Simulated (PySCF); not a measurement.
**C2H4Ge (SMILES [H][Ge]([H])([H])[C]#C) at CASSCF(8,8)/6-31G(d) (spherical functions)**

Aim: the vertical ionisation energy of C2H4Ge at CASSCF(8,8)/6-31G* (spherical functions), from 2 runs. The job is set up through a Python script.

The calculation is run with PySCF 2.14.0.

1 further run of the same task is left out (set aside as unsound or not needed).

## 1. Starting point

C2H4Ge: 7 atoms, total charge 0, spin state singlet. As SMILES, `[H][Ge]([H])([H])[C]#C`. The shape comes from GFN2-xTB, which is rough for such elements, and wasn't checked as a minimum.

Bond lengths: Ge1–C2 1.890 Å, C2–C3 1.203 Å, C3–H4 1.053 Å, Ge1–H5 1.491 Å, Ge1–H6 1.490 Å, Ge1–H7 1.490 Å. Angles: Ge1–C2–C3 179.4°, C2–Ge1–H5 108.9°, C2–Ge1–H6 109.0°, C2–Ge1–H7 108.7°, C2–C3–H4 179.5°, H5–Ge1–H6 110.0°, H5–Ge1–H7 110.1°, H6–Ge1–H7 110.1°.

## 2. A single-point energy at CASSCF(8,8)/6-31G(d) (spherical functions)

Contents of run.py:

```python
import numpy
from pyscf import gto, scf, mp, mcscf

system = gto.M(
    atom='''
Ge     0.006425     0.019011    -2.074201
C     -0.007464     0.002230     1.497457
C     -0.016138    -0.033637     3.770325
H     -0.014721    -0.050645     5.760112
H      2.675682     0.031124    -2.973975
H     -1.329649     2.323815    -2.985559
H     -1.314134    -2.291898    -2.994158
''',
    spin=0,
    max_memory=1860,
    verbose=3,
    unit='bohr',
    basis='6-31g*',
    charge=0,
)

myscf = scf.RHF(system)
myscf.conv_tol = 1e-10
myscf.kernel()
if not myscf.converged:
    myscf = myscf.newton().run(myscf.mo_coeff, myscf.mo_occ)

pt = mp.MP2(scf.addons.convert_to_uhf(myscf)).run()
noons, natorbs = mcscf.addons.make_natural_orbitals(pt)
print('natural occupations', numpy.round(noons[:40], 4))
cas = mcscf.CASSCF(myscf, 8, 8)
cas.fix_spin_(ss=0.0)
cas.natorb = True
cas.kernel(natorbs)
e_tot = cas.e_tot
print('Final energy', e_tot)
```

The run is started by

```sh
$ OMP_NUM_THREADS=1 python run.py
```

Standard output:

```text
converged SCF energy = -2153.05913834006
E(UMP2) = -2153.59435227613  E_corr = -0.535213936068484
E(SCS-UMP2) = -2153.56971070669  E_corr = -0.510572366626939
natural occupations [2.     2.     2.     2.     2.     1.9998 1.9998 1.9995 1.9991 1.9991
 1.9988 1.9918 1.9918 1.9918 1.9916 1.9916 1.9847 1.9817 1.978  1.978
 1.9726 1.9617 1.9327 1.9327 0.0538 0.0538 0.022  0.0193 0.0147 0.0147
 0.0135 0.0126 0.011  0.011  0.0094 0.0083 0.0083 0.0077 0.0075 0.0075]
CASSCF energy = -2153.18108166391
CASCI E = -2153.18108166391  E(CI) = -17.2522513294239  S^2 = 0.0000000
Final energy -2153.181081663911
```

Wall time 7.8 s (1 thread of Intel Xeon Platinum 8488C (Sapphire Rapids), shared host); peak memory 0.22 GiB.

## 3. The doublet cation at the same level

Contents of run.py:

```python
import numpy
from pyscf import gto, scf, mp, mcscf

system = gto.M(
    atom='''
Ge     0.006425     0.019011    -2.074201
C     -0.007464     0.002230     1.497457
C     -0.016138    -0.033637     3.770325
H     -0.014721    -0.050645     5.760112
H      2.675682     0.031124    -2.973975
H     -1.329649     2.323815    -2.985559
H     -1.314134    -2.291898    -2.994158
''',
    max_memory=1860,
    basis='6-31g*',
    unit='bohr',
    spin=1,
    verbose=4,
    charge=1,
)

mf = scf.ROHF(system)
mf.conv_tol = 1e-10
mf.kernel()
if not mf.converged:
    mf = mf.newton().run(mf.mo_coeff, mf.mo_occ)

pt = mp.MP2(scf.addons.convert_to_uhf(mf)).run()
noons, natorbs = mcscf.addons.make_natural_orbitals(pt)
print('natural occupations', numpy.round(noons[:40], 4))
cas = mcscf.CASSCF(mf, 8, 7)
cas.fix_spin_(ss=0.75)
cas.natorb = True
cas.kernel(natorbs)
energy = cas.e_tot
print('Final energy', energy)
```

The run is started by

```sh
$ OMP_NUM_THREADS=1 python run.py
```

Standard output:

```text
PySCF version 2.14.0

[... 73 lines left out ...]
converged SCF energy = -2152.71976824529
[... 34 lines left out ...]
sorting_mo_energy = False
[... 38 lines left out ...]
1-step CASSCF converged in  12 macro (196 JK  43 micro) steps
[... 3 lines left out ...]
Natural orbital (expansion on meta-Lowdin AOs) in CAS space
[... 24 lines left out ...]
CASSCF energy = -2152.81474664272
[... 1 line left out ...]
Final energy -2152.814746642723
```

Run time: 9 s. Hardware: 1 thread of Intel Xeon Platinum 8488C (Sapphire Rapids), shared host; peak memory 0.21 GiB.

## 4. What came out

At CASSCF(8,8)/6-31G* (spherical functions):

| quantity | value |
| --- | --- |
| singlet C2H4Ge: total energy | -2153.18108 Eh |
| singlet C2H4Ge: dipole moment (Hartree–Fock density) | 0.05 D |
| singlet C2H4Ge: HOMO energy (Hartree–Fock orbitals) | -10.65 eV |
| singlet C2H4Ge: LUMO energy (Hartree–Fock orbitals) | 4.04 eV |
| singlet C2H4Ge: HOMO–LUMO gap (Hartree–Fock orbitals) | 14.68 eV |
| doublet cation: total energy | -2152.81475 Eh |
| vertical ionisation energy (to the doublet cation) | 9.968 eV |

In words: The vertical ionisation energy comes to 9.97 eV (230 kcal/mol).
